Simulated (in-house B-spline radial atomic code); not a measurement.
**Rg⁴⁺: excited configurations**

How much energy does it take to promote electrons of Rg⁴⁺ to other shells? Each configuration is solved by itself and compared with the reference.

Method: Dirac-Hartree-Fock, average of configuration, Fermi nucleus, basis-set limit. Code: in-house B-spline radial atomic code version 1.

## 1. The system

| Quantity | Value |
| --- | --- |
| element | roentgenium (Z = 111) |
| charge | +4 |
| electrons | 107 |
| configuration | [Rn] 5f14 6d5 7s2 |
| Hamiltonian | Dirac-Coulomb |
| nucleus | Fermi, rms radius 6.052 fm |

Outer shells as boxes (Hund's rule):

[Rn] 5f14 6d5 7s2
```
[Rn] core
5f [↑↓][↑↓][↑↓][↑↓][↑↓][↑↓][↑↓]
6d [↑ ][↑ ][↑ ][↑ ][↑ ]
7s [↑↓]
```

The boxes draw the filling by Hund's rule, which heavy ions in jj coupling don't follow; these runs average over all states of the configuration.

The configuration is taken from the isoelectronic series, and need not be the lowest at this charge.

Settings, as recorded:

```ini
Z = 111
electrons = 107.0
configuration = [Rn] 5f14 6d5 7s2
hamiltonian = dirac
method = hf
spin_polarised = False
nucleus = fermi
rms_radius = 6.0522139476378785
mass_number = 282
atomic_mass = 282.169343
speed_of_light = 137.035999084
```

This reference run was done before. Its total energy is -46166.681986 hartree, and its levels are (the highest eight at most):

```tsv
orbital	occupation	energy (eV)	<r> (bohr)
6s1/2	2	-197.50	0.9558
6p1/2	2	-155.24	1.019
5f5/2	6	-134.38	0.7180
5f7/2	8	-128.33	0.7348
6p3/2	4	-110.97	1.235
6d3/2	2	-61.935	1.518
6d5/2	3	-58.504	1.597
7s1/2	2	-52.383	2.119
```

## 2. [Rn] 5f13 6d5 7s2 9p1

The settings differ from step 1 so:

```diff
@@ -2,3 +2,3 @@
 electrons = 107.0
-configuration = [Rn] 5f14 6d5 7s2
+configuration = [Rn] 5f13 6d5 7s2 9p1
 hamiltonian = dirac
```

From the run's result record (rounded, not every field):

```text
status: converged
scf [iteration, energy, orbital gradient]:
  - [1, -46150.089481, 3.84]
  - [2, -46161.7108016, 0.288]
  - [3, -46162.4502875, 0.124]
  - [4, -46162.5377162, 0.0506]
  - [5, -46162.5505956, 0.0111]
  - [6, -46162.5515616, 0.00097]
  - [7, -46162.5515725, 0.000475]
  - [8, -46162.5515766, 5.17e-05]
  - [9, -46162.5515767, 2.48e-06]
  - [10, -46162.5515767, 3.1e-07]
energy [hartree]: {"total": -46162.5515767, "kinetic": 65141.6596645, "nuclear": -126898.043514, "coulomb": 16252.8451991, "exact_exchange": -659.012926437}
breit [hartree]: {"gaunt": 85.5907, "retardation": -8.686038, "frequency_dependence": -2.451264}
qed [hartree]: {"uehling": -28.96757, "wichmann_kroll": 1.821137}
recoil [hartree]: 0.04386595
orbitals [hartree, bohr; first row names the columns]:
  - ["name", "occ", "eps", "<r>"]
  - ["1s1/2", 2.0, -6903.0989, 0.0099944]
  - ["2s1/2", 2.0, -1406.7001, 0.040983]
  - ["2p1/2", 2.0, -1367.6429, 0.031927]
  - ["2p3/2", 4.0, -988.93971, 0.045101]
  - ["3s1/2", 2.0, -381.6577, 0.10847]
  - ["3p1/2", 2.0, -363.02253, 0.10045]
  - ["3p3/2", 4.0, -271.03974, 0.12384]
  - ["3d3/2", 4.0, -242.34946, 0.10575]
  - ["3d5/2", 6.0, -226.53323, 0.11215]
  - ["4s1/2", 2.0, -112.22706, 0.23297]
  - ["4p1/2", 2.0, -103.16084, 0.22868]
  - ["4p3/2", 4.0, -76.819794, 0.27066]
  - ["4d3/2", 4.0, -62.762967, 0.26238]
  - ["4d5/2", 6.0, -58.443432, 0.27375]
  - ["5s1/2", 2.0, -31.457602, 0.46449]
  - ["5p1/2", 2.0, -27.366565, 0.47303]
  - ["5p3/2", 4.0, -19.94169, 0.55449]
  - ["4f5/2", 6.0, -40.013229, 0.25353]
  - ["4f7/2", 8.0, -38.763327, 0.25883]
  - ["5d3/2", 4.0, -13.901371, 0.5884]
  - ["5d5/2", 6.0, -12.814654, 0.6132]
  - ["6s1/2", 2.0, -7.8554791, 0.94603]
  - ["6p1/2", 2.0, -6.2762931, 1.006]
  - ["6p3/2", 4.0, -4.5849002, 1.2101]
  - ["5f5/2", 5.5714, -5.6217942, 0.70878]
  - ["5f7/2", 7.4286, -5.3950119, 0.72451]
  - ["6d3/2", 2.0, -2.7110492, 1.4565]
  - ["6d5/2", 3.0, -2.5673886, 1.5282]
  - ["7s1/2", 2.0, -2.2426118, 2.0248]
  - ["9p1/2", 0.33333, -0.51571395, 7.202]
  - ["9p3/2", 0.66667, -0.47219942, 7.871]
sum_r [bohr^k]: {"-1": 1144.036, "1": 58.04155, "2": 114.4868}
energy_minus_base [hartree]: 4.13040962
```

Wall time 2.3 s (1 thread, shared host).

energy_minus_base is the energy less that of the reference run.

Radial density 4πr²n(r) and radial functions P(r) = rR(r):

```tsv
r (bohr)	4πr²n	5f7/2	6d5/2	9p3/2
0.00177	116.9	0.0000	0.0001	0.0014
0.00294	165.3	0.0000	0.0003	0.0034
0.00489	197.8	0.0000	0.0014	0.0077
0.00813	189.7	0.0002	0.0052	0.0160
0.0135	166.9	0.0014	0.0186	0.0290
0.0225	202.2	0.0081	0.0587	0.0398
0.0373	216.7	0.0405	0.1466	0.0259
0.0621	190.9	0.1651	0.2433	-0.0283
0.103	219.1	0.4696	0.1272	-0.0469
0.171	160.9	0.7456	-0.2691	0.0517
0.285	130.8	0.1920	-0.1223	0.0180
0.473	72.37	-1.0462	0.4929	-0.1002
0.787	40.70	-1.1761	-0.1670	0.1170
1.31	13.84	-0.4103	-0.9494	0.0252
2.17	3.009	-0.0449	-0.5333	-0.2334
3.61	0.1722	-0.0009	-0.0678	0.2452
6.00	0.03732	0.0000	-0.0010	-0.1037
9.97	0.1153	0.0000	0.0000	-0.3643
16.6	0.0001678	0.0000	0.0000	-0.0151
27.5	7.890e-11	0.0000	0.0000	0.0000
```

Clear maxima of the radial density (full grid of the record): 0.0063, 0.029, 0.080, 0.22, 7.7 bohr.

## 3. [Xe] 4f14 5d10 5f14 6s2 6p5 6d5 7s2 7f1

The settings differ from step 2 so:

```diff
@@ -2,3 +2,3 @@
 electrons = 107.0
-configuration = [Rn] 5f13 6d5 7s2 9p1
+configuration = [Xe] 4f14 5d10 5f14 6s2 6p5 6d5 7s2 7f1
 hamiltonian = dirac
```

Main fields:

```text
status: converged
scf [iteration, energy, orbital gradient]:
  - [1, -46150.8905026, 3.85]
  - [2, -46161.9762112, 0.299]
  - [3, -46162.5846234, 0.124]
  - [4, -46162.6625956, 0.0503]
  - [5, -46162.6742817, 0.0113]
  - [6, -46162.6751659, 0.000783]
  - [7, -46162.6751733, 0.000361]
  - [8, -46162.6751755, 5.09e-05]
  - [9, -46162.6751756, 2.6e-06]
  - [10, -46162.6751756, 2.85e-07]
energy [hartree]: {"total": -46162.6751756, "kinetic": 65137.7343127, "nuclear": -126921.192721, "coulomb": 16280.3392202, "exact_exchange": -659.555987127}
breit [hartree]: {"gaunt": 85.5667, "retardation": -8.682674, "frequency_dependence": -2.449952}
qed [hartree]: {"uehling": -28.96595, "wichmann_kroll": 1.821019}
recoil [hartree]: 0.04387003
orbitals [hartree, bohr; first row names the columns]:
  - ["name", "occ", "eps", "<r>"]
  - ["1s1/2", 2.0, -6902.8691, 0.0099944]
  - ["2s1/2", 2.0, -1406.4224, 0.040982]
  - ["2p1/2", 2.0, -1367.3744, 0.031927]
  - ["2p3/2", 4.0, -988.65596, 0.0451]
  - ["3s1/2", 2.0, -381.33885, 0.10847]
  - ["3p1/2", 2.0, -362.70567, 0.10045]
  - ["3p3/2", 4.0, -270.72038, 0.12384]
  - ["3d3/2", 4.0, -242.03565, 0.10575]
  - ["3d5/2", 6.0, -226.21751, 0.11215]
  - ["4s1/2", 2.0, -111.91361, 0.23299]
  - ["4p1/2", 2.0, -102.84653, 0.22871]
  - ["4p3/2", 4.0, -76.511047, 0.2707]
  - ["4d3/2", 4.0, -62.456613, 0.26242]
  - ["4d5/2", 6.0, -58.138269, 0.2738]
  - ["5s1/2", 2.0, -31.172189, 0.465]
  - ["5p1/2", 2.0, -27.08658, 0.47398]
  - ["5p3/2", 4.0, -19.688035, 0.55626]
  - ["4f5/2", 6.0, -39.709132, 0.25334]
  - ["4f7/2", 8.0, -38.45964, 0.25863]
  - ["5d3/2", 4.0, -13.675205, 0.58984]
  - ["5d5/2", 6.0, -12.597526, 0.61505]
  - ["5f5/2", 6.0, -5.4045307, 0.71461]
  - ["5f7/2", 8.0, -5.1829546, 0.73091]
  - ["6s1/2", 2.0, -7.6426021, 0.9498]
  - ["6p1/2", 1.6667, -6.1196909, 1.0121]
  - ["6p3/2", 3.3333, -4.4716712, 1.2188]
  - ["6d3/2", 2.0, -2.6108013, 1.4765]
  - ["6d5/2", 3.0, -2.4694483, 1.5492]
  - ["7s1/2", 2.0, -2.1763541, 2.0431]
  - ["7f5/2", 0.42857, -0.5473502, 5.6773]
  - ["7f7/2", 0.57143, -0.54520794, 5.7128]
sum_r [bohr^k]: {"-1": 1144.244, "1": 55.96422, "2": 86.24643}
energy_minus_base [hartree]: 4.00681073
```

It took 2.2 s on 1 thread, shared host.

## 4. Run with [Rn] 5f14 6d4 7s2 10d1

The settings differ from step 3 so:

```diff
@@ -2,3 +2,3 @@
 electrons = 107.0
-configuration = [Xe] 4f14 5d10 5f14 6s2 6p5 6d5 7s2 7f1
+configuration = [Rn] 5f14 6d4 7s2 10d1
 hamiltonian = dirac
```

Main fields:

```text
status: converged
scf [iteration, energy, orbital gradient]:
  - [1, -46153.7794939, 3.84]
  - [2, -46164.2895386, 0.303]
  - [3, -46164.7128876, 0.122]
  - [4, -46164.7738726, 0.0498]
  - [5, -46164.7839564, 0.0105]
  - [6, -46164.7845852, 0.000612]
  - [7, -46164.7845901, 0.000173]
  - [8, -46164.7845906, 5.89e-05]
  - [9, -46164.7845907, 2.96e-06]
  - [10, -46164.7845907, 2.3e-07]
energy [hartree]: {"total": -46164.7845907, "kinetic": 65142.1768874, "nuclear": -126927.471441, "coulomb": 16280.8447708, "exact_exchange": -660.334808024}
breit [hartree]: {"gaunt": 85.57987, "retardation": -8.684309, "frequency_dependence": -2.450757}
qed [hartree]: {"uehling": -28.96665, "wichmann_kroll": 1.821079}
recoil [hartree]: 0.04386106
orbitals [hartree, bohr; first row names the columns]:
  - ["name", "occ", "eps", "<r>"]
  - ["1s1/2", 2.0, -6902.8246, 0.0099944]
  - ["2s1/2", 2.0, -1406.4032, 0.040983]
  - ["2p1/2", 2.0, -1367.3522, 0.031927]
  - ["2p3/2", 4.0, -988.63924, 0.045101]
  - ["3s1/2", 2.0, -381.33023, 0.10847]
  - ["3p1/2", 2.0, -362.69792, 0.10045]
  - ["3p3/2", 4.0, -270.71248, 0.12384]
  - ["3d3/2", 4.0, -242.02579, 0.10575]
  - ["3d5/2", 6.0, -226.20785, 0.11215]
  - ["4s1/2", 2.0, -111.90674, 0.23299]
  - ["4p1/2", 2.0, -102.84069, 0.2287]
  - ["4p3/2", 4.0, -76.505024, 0.27069]
  - ["4d3/2", 4.0, -62.447437, 0.26243]
  - ["4d5/2", 6.0, -58.128976, 0.2738]
  - ["5s1/2", 2.0, -31.169451, 0.46497]
  - ["5p1/2", 2.0, -27.084583, 0.47365]
  - ["5p3/2", 4.0, -19.686644, 0.55575]
  - ["4f5/2", 6.0, -39.700225, 0.25335]
  - ["4f7/2", 8.0, -38.450545, 0.25864]
  - ["5d3/2", 4.0, -13.671613, 0.59054]
  - ["5d5/2", 6.0, -12.592645, 0.61572]
  - ["6s1/2", 2.0, -7.7184803, 0.95272]
  - ["6p1/2", 2.0, -6.1515453, 1.0144]
  - ["6p3/2", 4.0, -4.502251, 1.224]
  - ["5f5/2", 6.0, -5.408734, 0.71652]
  - ["5f7/2", 8.0, -5.1860898, 0.7331]
  - ["6d3/2", 1.6, -2.6889135, 1.4831]
  - ["6d5/2", 2.4, -2.5558491, 1.5555]
  - ["7s1/2", 2.0, -2.2614791, 2.0509]
  - ["10d3/2", 0.4, -0.27313794, 13.243]
  - ["10d5/2", 0.6, -0.26913709, 13.448]
sum_r [bohr^k]: {"-1": 1144.301, "1": 63.36835, "2": 248.0012}
energy_minus_base [hartree]: 1.89739559
```

It took 2.2 s on 1 thread, shared host.

## 5. [Xe] 4f14 5d9 5f14 6s2 6p6 6d5 6g1 7s2

The settings differ from step 4 so:

```diff
@@ -2,3 +2,3 @@
 electrons = 107.0
-configuration = [Rn] 5f14 6d4 7s2 10d1
+configuration = [Xe] 4f14 5d9 5f14 6s2 6p6 6d5 6g1 7s2
 hamiltonian = dirac
```

Main fields:

```text
status: converged
scf [iteration, energy, orbital gradient]:
  - [1, -46142.1118201, 3.83]
  - [2, -46153.6983078, 0.298]
  - [3, -46154.6355874, 0.131]
  - [4, -46154.7238559, 0.0532]
  - [5, -46154.7363571, 0.0118]
  - [6, -46154.737257, 0.000891]
  - [7, -46154.7372647, 0.000384]
  - [8, -46154.7372671, 5.55e-05]
  - [9, -46154.7372672, 2.19e-06]
  - [10, -46154.7372672, 3.78e-07]
energy [hartree]: {"total": -46154.7372672, "kinetic": 65133.1013619, "nuclear": -126870.015487, "coulomb": 16240.2089406, "exact_exchange": -658.032082638}
breit [hartree]: {"gaunt": 85.56447, "retardation": -8.681798, "frequency_dependence": -2.451061}
qed [hartree]: {"uehling": -28.9683, "wichmann_kroll": 1.821181}
recoil [hartree]: 0.04388101
orbitals [hartree, bohr; first row names the columns]:
  - ["name", "occ", "eps", "<r>"]
  - ["1s1/2", 2.0, -6903.3578, 0.0099944]
  - ["2s1/2", 2.0, -1406.9355, 0.040982]
  - ["2p1/2", 2.0, -1367.8867, 0.031927]
  - ["2p3/2", 4.0, -989.16789, 0.0451]
  - ["3s1/2", 2.0, -381.82019, 0.10847]
  - ["3p1/2", 2.0, -363.19139, 0.10044]
  - ["3p3/2", 4.0, -271.19691, 0.12384]
  - ["3d3/2", 4.0, -242.51606, 0.10574]
  - ["3d5/2", 6.0, -226.69554, 0.11214]
  - ["4s1/2", 2.0, -112.3622, 0.23296]
  - ["4p1/2", 2.0, -103.29467, 0.22868]
  - ["4p3/2", 4.0, -76.953501, 0.27064]
  - ["4d3/2", 4.0, -62.891036, 0.26261]
  - ["4d5/2", 6.0, -58.570773, 0.27402]
  - ["5s1/2", 2.0, -31.534487, 0.46409]
  - ["5p1/2", 2.0, -27.427765, 0.47254]
  - ["5p3/2", 4.0, -19.982835, 0.55395]
  - ["4f5/2", 6.0, -40.151875, 0.25322]
  - ["4f7/2", 8.0, -38.901624, 0.2585]
  - ["5d3/2", 3.6, -14.002504, 0.587]
  - ["5d5/2", 5.4, -12.914348, 0.61156]
  - ["5f5/2", 6.0, -5.6581781, 0.70732]
  - ["5f7/2", 8.0, -5.4287822, 0.72295]
  - ["6s1/2", 2.0, -7.8870499, 0.94465]
  - ["6p1/2", 2.0, -6.3053841, 1.0043]
  - ["6p3/2", 4.0, -4.6059053, 1.2078]
  - ["6d3/2", 2.0, -2.7254028, 1.4536]
  - ["6d5/2", 3.0, -2.5806314, 1.5254]
  - ["6g7/2", 0.44444, -0.35430095, 8.4477]
  - ["6g9/2", 0.55556, -0.35456047, 8.4355]
  - ["7s1/2", 2.0, -2.2512716, 2.0229]
sum_r [bohr^k]: {"-1": 1143.783, "1": 58.87408, "2": 130.658}
energy_minus_base [hartree]: 11.9447191
```

Run time: 2.5 s. Hardware: 1 thread, shared host.

## 6. Run with [Rn] 5f14 6d4 6g1 7s2

The settings differ from step 5 so:

```diff
@@ -2,3 +2,3 @@
 electrons = 107.0
-configuration = [Xe] 4f14 5d9 5f14 6s2 6p6 6d5 6g1 7s2
+configuration = [Rn] 5f14 6d4 6g1 7s2
 hamiltonian = dirac
```

Main fields:

```text
status: converged
scf [iteration, energy, orbital gradient]:
  - [1, -46153.8464638, 3.84]
  - [2, -46164.2090069, 0.304]
  - [3, -46164.7901739, 0.124]
  - [4, -46164.8571726, 0.0497]
  - [5, -46164.867259, 0.0108]
  - [6, -46164.8679669, 0.000619]
  - [7, -46164.8679708, 0.000137]
  - [8, -46164.8679711, 4.74e-05]
  - [9, -46164.8679711, 1.86e-06]
  - [10, -46164.8679711, 2.78e-07]
energy [hartree]: {"total": -46164.8679711, "kinetic": 65142.2620811, "nuclear": -126932.884523, "coulomb": 16286.085563, "exact_exchange": -660.331091854}
breit [hartree]: {"gaunt": 85.57979, "retardation": -8.684294, "frequency_dependence": -2.450758}
qed [hartree]: {"uehling": -28.96666, "wichmann_kroll": 1.82108}
recoil [hartree]: 0.04386127
orbitals [hartree, bohr; first row names the columns]:
  - ["name", "occ", "eps", "<r>"]
  - ["1s1/2", 2.0, -6902.7758, 0.0099944]
  - ["2s1/2", 2.0, -1406.3544, 0.040983]
  - ["2p1/2", 2.0, -1367.3034, 0.031927]
  - ["2p3/2", 4.0, -988.59048, 0.045101]
  - ["3s1/2", 2.0, -381.28126, 0.10847]
  - ["3p1/2", 2.0, -362.64898, 0.10045]
  - ["3p3/2", 4.0, -270.66348, 0.12384]
  - ["3d3/2", 4.0, -241.97683, 0.10575]
  - ["3d5/2", 6.0, -226.15888, 0.11215]
  - ["4s1/2", 2.0, -111.85757, 0.23299]
  - ["4p1/2", 2.0, -102.79152, 0.2287]
  - ["4p3/2", 4.0, -76.455808, 0.27069]
  - ["4d3/2", 4.0, -62.398212, 0.26242]
  - ["4d5/2", 6.0, -58.079736, 0.2738]
  - ["5s1/2", 2.0, -31.119954, 0.46497]
  - ["5p1/2", 2.0, -27.035067, 0.47365]
  - ["5p3/2", 4.0, -19.637052, 0.55575]
  - ["4f5/2", 6.0, -39.651032, 0.25335]
  - ["4f7/2", 8.0, -38.401347, 0.25864]
  - ["5d3/2", 4.0, -13.621968, 0.59053]
  - ["5d5/2", 6.0, -12.542971, 0.61572]
  - ["6s1/2", 2.0, -7.6681932, 0.95268]
  - ["6p1/2", 2.0, -6.1010844, 1.0143]
  - ["6p3/2", 4.0, -4.4514432, 1.224]
  - ["5f5/2", 6.0, -5.3589732, 0.71649]
  - ["5f7/2", 8.0, -5.1363114, 0.73306]
  - ["6d3/2", 1.6, -2.6378806, 1.4834]
  - ["6d5/2", 2.4, -2.5047821, 1.556]
  - ["6g7/2", 0.44444, -0.35397872, 8.4687]
  - ["6g9/2", 0.55556, -0.35421891, 8.4574]
  - ["7s1/2", 2.0, -2.2103364, 2.0518]
sum_r [bohr^k]: {"-1": 1144.35, "1": 58.46681, "2": 130.1175}
energy_minus_base [hartree]: 1.8140152
```

It took 2.4 s on 1 thread, shared host.

## 7. [Rn] 5f14 6d5 7s1 9p1

The settings differ from step 6 so:

```diff
@@ -2,3 +2,3 @@
 electrons = 107.0
-configuration = [Rn] 5f14 6d4 6g1 7s2
+configuration = [Rn] 5f14 6d5 7s1 9p1
 hamiltonian = dirac
```

Main fields:

```text
status: converged
scf [iteration, energy, orbital gradient]:
  - [1, -46154.1004308, 3.84]
  - [2, -46164.5975223, 0.303]
  - [3, -46165.1627825, 0.124]
  - [4, -46165.2370476, 0.05]
  - [5, -46165.2478853, 0.0112]
  - [6, -46165.2487411, 0.000789]
  - [7, -46165.2487471, 0.000279]
  - [8, -46165.2487485, 3.91e-05]
  - [9, -46165.2487485, 7.11e-07]
energy [hartree]: {"total": -46165.2487485, "kinetic": 65140.8258907, "nuclear": -126944.548841, "coulomb": 16298.8073994, "exact_exchange": -660.333197734}
breit [hartree]: {"gaunt": 85.57788, "retardation": -8.684219, "frequency_dependence": -2.4509}
qed [hartree]: {"uehling": -28.9641, "wichmann_kroll": 1.820934}
recoil [hartree]: 0.04386133
orbitals [hartree, bohr; first row names the columns]:
  - ["name", "occ", "eps", "<r>"]
  - ["1s1/2", 2.0, -6902.6509, 0.0099944]
  - ["2s1/2", 2.0, -1406.2213, 0.040983]
  - ["2p1/2", 2.0, -1367.1728, 0.031927]
  - ["2p3/2", 4.0, -988.45864, 0.045101]
  - ["3s1/2", 2.0, -381.15039, 0.10847]
  - ["3p1/2", 2.0, -362.51933, 0.10045]
  - ["3p3/2", 4.0, -270.53463, 0.12384]
  - ["3d3/2", 4.0, -241.8477, 0.10575]
  - ["3d5/2", 6.0, -226.02993, 0.11215]
  - ["4s1/2", 2.0, -111.72892, 0.23299]
  - ["4p1/2", 2.0, -102.66502, 0.2287]
  - ["4p3/2", 4.0, -76.329246, 0.27069]
  - ["4d3/2", 4.0, -62.27292, 0.26242]
  - ["4d5/2", 6.0, -57.95441, 0.2738]
  - ["5s1/2", 2.0, -30.993336, 0.46503]
  - ["5p1/2", 2.0, -26.912507, 0.47364]
  - ["5p3/2", 4.0, -19.51339, 0.55568]
  - ["4f5/2", 6.0, -39.524926, 0.25335]
  - ["4f7/2", 8.0, -38.275251, 0.25865]
  - ["5d3/2", 4.0, -13.500258, 0.5905]
  - ["5d5/2", 6.0, -12.420954, 0.61572]
  - ["6s1/2", 2.0, -7.5479455, 0.95714]
  - ["6p1/2", 2.0, -6.0002754, 1.0177]
  - ["6p3/2", 4.0, -4.3648351, 1.2274]
  - ["5f5/2", 6.0, -5.2383671, 0.71766]
  - ["5f7/2", 8.0, -5.0156267, 0.73435]
  - ["6d3/2", 2.0, -2.5514153, 1.4964]
  - ["6d5/2", 3.0, -2.4200519, 1.5715]
  - ["7s1/2", 1.0, -2.181559, 2.0679]
  - ["9p1/2", 0.33333, -0.50821147, 7.3002]
  - ["9p3/2", 0.66667, -0.46534286, 7.978]
sum_r [bohr^k]: {"-1": 1144.455, "1": 57.36705, "2": 113.8881}
energy_minus_base [hartree]: 1.43323776
```

It took 2.1 s on 1 thread, shared host.

## 8. All configurations in order

| net move | configuration | energy above the reference (eV) | largest <r> (bohr) |
| --- | --- | --- | --- |
| 7s → 9p | [Rn] 5f14 6d5 7s1 9p1 | 39.000 | 7.98 |
| 6d → 6g | [Rn] 5f14 6d4 6g1 7s2 | 49.362 | 8.47 |
| 6d → 10d | [Rn] 5f14 6d4 7s2 10d1 | 51.631 | 13.4 |
| 6p → 7f | [Xe] 4f14 5d10 5f14 6s2 6p5 6d5 7s2 7f1 | 109.03 | 5.71 |
| 5f → 9p | [Rn] 5f13 6d5 7s2 9p1 | 112.39 | 7.87 |
| 5d → 6g | [Xe] 4f14 5d9 5f14 6s2 6p6 6d5 6g1 7s2 | 325.03 | 8.45 |

Quantum defects of the promoted electron, δ = n − ζ/√(−2ε) with ζ = 5 and ε its orbital energy in hartree:

| promotion | δ |
| --- | --- |
| 7s → 9p | 3.895 |
| 6d → 10d | 3.205 |
| 5f → 9p | 3.932 |

**Reading.** At the bottom stands 7s → 9p (39.000 eV), at the top 5d → 6g (325.03 eV). 3 of them lie more than 2 % above the ionisation threshold that Koopmans' theorem gives (52.383 eV), where such states can decay by emitting an electron. Of those tabulated, the defect is largest for 9p (3.93) and least for 10d (3.21): low angular momentum penetrates the core, high angular momentum stays outside it. Two partly filled shells share a symmetry and can mix in the average, which may lower the energy, for: 6d → 10d; 5d → 6g. These are averages over configurations, without correlation, not spectroscopic levels.
